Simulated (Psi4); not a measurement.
**SnH3O2 (SMILES [OH][SnH][OH]): UMP2/def2-SVPD (core potential)**

What is the vertical electron affinity of SnH3O2 at UMP2/def2-SVPD (core potential)? 

The results are computed with Psi4 1.11.

8 further runs of the same task are left out: 6 that didn't finish, 2 set aside as unsound or not needed.

### 1 The structure to begin with

SnH3O2 has 6 atoms, charge 0, and is taken as a doublet. SMILES: `[OH][SnH][OH]`. The shape is that of a PBE0-D4/def2-TZVP optimisation. This is one conformer, not always the lowest.

Bond lengths: O1–Sn2 1.978 Å, Sn2–O3 1.963 Å, O1–H4 0.960 Å, Sn2–H5 1.748 Å, O3–H6 0.962 Å. Angles: O1–Sn2–O3 99.7°, O1–Sn2–H5 110.6°, O3–Sn2–H5 104.3°, Sn2–O1–H4 115.0°, Sn2–O3–H6 112.0°.

### 2 The energy at UMP2/def2-SVPD (core potential)

h3o2sn.xyz

```xyz
6
H3O2Sn
O     -1.248300    -0.684700    -0.233400
Sn     0.417000     0.302500    -0.639600
O      1.413900    -0.038300     1.016700
H     -1.852000    -0.783400    -0.973600
H      0.128600     2.026100    -0.624300
H      1.182700    -0.886000     1.408100
```

job.py

```python
import psi4

psi4.set_memory(2200000000)
psi4.set_num_threads(1)
psi4.core.set_output_file('h3o2sn.out', False)

with open('h3o2sn.xyz') as f:
    atoms = ''.join(f.readlines()[2:])
m = psi4.geometry('0 2\n' + atoms + 'symmetry c1')

options = {'basis': 'def2-SVPD', 'reference': 'uhf', 'puream': True, 'e_convergence': 1e-09, 'd_convergence': 1e-08, 'scf_type': 'pk', 'num_frozen_docc': 6, 'mp2_type': 'conv', 'maxiter': 100}
psi4.set_options(options)

E, wfn = psi4.energy('mp2', molecule=m, return_wfn=True)
print(f'total energy {E:.8f} hartree = {E * 27.211386:.5f} eV')
```

On the command line:

```
python job.py
```

h3o2sn.out:

```text
[...]
    !!!  WARNING: ECP capability is in beta. Please check occupations closely.  !!!
[...]
  Running in c1 symmetry.
[...]
  Nuclear repulsion =  136.297544318308439
[...]
  Multiplicity = 2
[...]
  Nalpha       = 21
  Nbeta        = 20
[...]
    Number of basis functions: 102
[...]
   @UHF iter   1:  -364.45405736986885   -1.92026e+00   7.53726e-03 DIIS/ADIIS
[...]
   @UHF iter  16:  -364.70653790250066   -5.05906e-12   6.26575e-09 DIIS
[...]
   @S^2 Observed:                7.638418721E-01
[...]
    Orbital Energies [Eh]
    ---------------------
    Alpha Occupied:
       1A    -20.554909     2A    -20.547856     3A     -5.898490
       4A     -4.090181     5A     -4.086410     6A     -4.084358
       7A     -1.384640     8A     -1.369815     9A     -1.354383
      10A     -1.351831    11A     -1.350178    12A     -1.279221
      13A     -1.250800    14A     -0.711211    15A     -0.650275
      16A     -0.588425    17A     -0.531357    18A     -0.514647
      19A     -0.495773    20A     -0.485387    21A     -0.347770
    Alpha Virtual:
      22A      0.060846    23A      0.069608    24A      0.083261
      25A      0.119379    26A      0.139475    27A      0.153079
[...]
  @UHF Final Energy:  -364.70653790250066
   => Energetics <=
    Nuclear Repulsion Energy =            136.2975443183084394
    One-Electron Energy =                -856.7273512889892118
    Two-Electron Energy =                 355.7232690681801728
    Total Energy =                       -364.7065379025006564
  UHF NO Occupations:
  HONO-2 :   19  A 1.9987702
  HONO-1 :   20  A 1.9952975
[...]
 Multipole Moments:
 ------------------------------------------------------------------------------------
     Multipole            Electronic (a.u.)      Nuclear  (a.u.)        Total (a.u.)
 ------------------------------------------------------------------------------------
 L = 1.  Multiply by 2.5417464519 to convert [e a0] to [Debye]
 Dipole X            :          7.0746616           -7.2405098           -0.1658482
 Dipole Y            :         10.1280630          -10.2161760           -0.0881130
 Dipole Z            :        -18.2581604           17.0770848           -1.1810756
 Magnitude           :                                                    1.1959135
[...]
	SCS-MP2 Total Energy (a.u.)        :  -365.20500051277423
	SOS-MP2 Total Energy (a.u.)        :  -365.19675828622604
	SCSN-MP2 Total Energy (a.u.)       :  -364.94916175298852
[...]
	SOS-PI-MP2 Total Energy (a.u.)     :  -365.23446754651263
[...]
	MP2 Total Energy (a.u.)            :  -365.22148496587079
[...]
```

Standard output:

```text
total energy -365.22148497 hartree = -9938.18280 eV
```

Wall time 7.2 s (1 thread of Intel Xeon 6975P-C (Granite Rapids), shared host); peak memory 0.65 GiB.

### 3 The singlet anion

input.dat

```
memory 2200 mb

molecule mol {
  -1 1
  O
  Sn 1 R2
  O 2 R3 1 A3
  H 1 R4 2 A4 3 D4
  H 2 R5 3 A5 1 D5
  H 3 R6 2 A6 5 D6

  R2 = 1.978076
  R3 = 1.962978
  A3 = 99.6503
  R4 = 0.960256
  A4 = 114.97879
  D4 = -170.37312
  R5 = 1.747629
  A5 = 104.33832
  D5 = 114.29614
  R6 = 0.961895
  A6 = 111.97919
  D6 = 144.70045
  units angstrom
  symmetry c1
}

set globals {
  basis def2-SVPD
  puream true
  e_convergence 1e-09
  d_convergence 1e-08
  scf_type pk
  num_frozen_docc 6
  mp2_type conv
}

energy('mp2')
```

On the command line:

```
psi4 input.dat output.dat -n 1
```

output.dat:

```text
[...]
    !!!  WARNING: ECP capability is in beta. Please check occupations closely.  !!!
[...]
  Running in c1 symmetry.
[...]
  Nuclear repulsion =  136.297566665365679
[...]
  Multiplicity = 1
[...]
  Nalpha       = 21
  Nbeta        = 21
[...]
    Number of basis functions: 102
[...]
   @RHF iter   1:  -364.38609553154322   -1.92238e+00   8.46836e-03 DIIS/ADIIS
[...]
   @RHF iter  12:  -364.73416759387447   -3.17186e-11   8.17579e-09 DIIS
[...]
    Orbital Energies [Eh]
    ---------------------
    Doubly Occupied:
       1A    -20.346516     2A    -20.345531     3A     -5.639659
       4A     -3.830646     5A     -3.829142     6A     -3.825025
       7A     -1.144453     8A     -1.125736     9A     -1.095343
      10A     -1.092666    11A     -1.091866    12A     -1.059181
      13A     -1.034003    14A     -0.495780    15A     -0.450587
      16A     -0.370119    17A     -0.319877    18A     -0.307458
      19A     -0.295901    20A     -0.263928    21A     -0.057909
[...]
  @RHF Final Energy:  -364.73416759387447
   => Energetics <=
    Nuclear Repulsion Energy =            136.2975666653656788
    One-Electron Energy =                -866.0208180361233872
    Two-Electron Energy =                 364.9890837768832057
    Total Energy =                       -364.7341675938744743
[...]
 Multipole Moments:
 ------------------------------------------------------------------------------------
     Multipole            Electronic (a.u.)      Nuclear  (a.u.)        Total (a.u.)
 ------------------------------------------------------------------------------------
 L = 1.  Multiply by 2.5417464519 to convert [e a0] to [Debye]
 Dipole X            :          1.3023918           -1.3111693           -0.0087775
 Dipole Y            :         15.4182466          -15.1849531            0.2332935
 Dipole Z            :         14.2134207          -14.7010167           -0.4875960
 Magnitude           :                                                    0.5406041
[...]
	SCS-MP2 Total Energy (a.u.)        :  -365.25724982915085
	SOS-MP2 Total Energy (a.u.)        :  -365.20967983475475
	SCSN-MP2 Total Energy (a.u.)       :  -364.98533716428580
[...]
	SOS-PI-MP2 Total Energy (a.u.)     :  -365.28893187490149
[...]
	MP2 Total Energy (a.u.)            :  -365.27313777779625
[...]
```

Run time: 5.4 s. Hardware: 1 thread of Intel Xeon 6975P-C (Granite Rapids), shared host; peak memory 0.64 GiB.

### 4 Results

At UMP2/def2-SVPD (core potential), 6 core orbitals frozen:

| quantity | value |
| --- | --- |
| doublet SnH3O2: total energy | -365.22148 Eh |
| doublet SnH3O2: HOMO energy (Hartree–Fock orbitals) (highest over α and β) | -9.46 eV |
| doublet SnH3O2: LUMO energy (Hartree–Fock orbitals) (lowest over α and β) | -0.10 eV |
| doublet SnH3O2: correlation energy (6 core orbitals frozen) | -514.9 mEh |
| doublet SnH3O2: ⟨S²⟩ of the reference determinant | 0.764 |
| singlet anion: total energy | -365.27314 Eh |
| singlet anion: HOMO energy (Hartree–Fock orbitals) | -1.58 eV |
| singlet anion: LUMO energy (Hartree–Fock orbitals) | 5.79 eV |
| singlet anion: HOMO–LUMO gap (to an unbound level, set by the basis) | 7.37 eV |
| singlet anion: correlation energy (6 core orbitals frozen) | -539.0 mEh |
| vertical electron affinity (to the singlet anion) | 1.406 eV |

At fixed nuclei the extra electron is bound by 1.41 eV (136 kJ/mol).
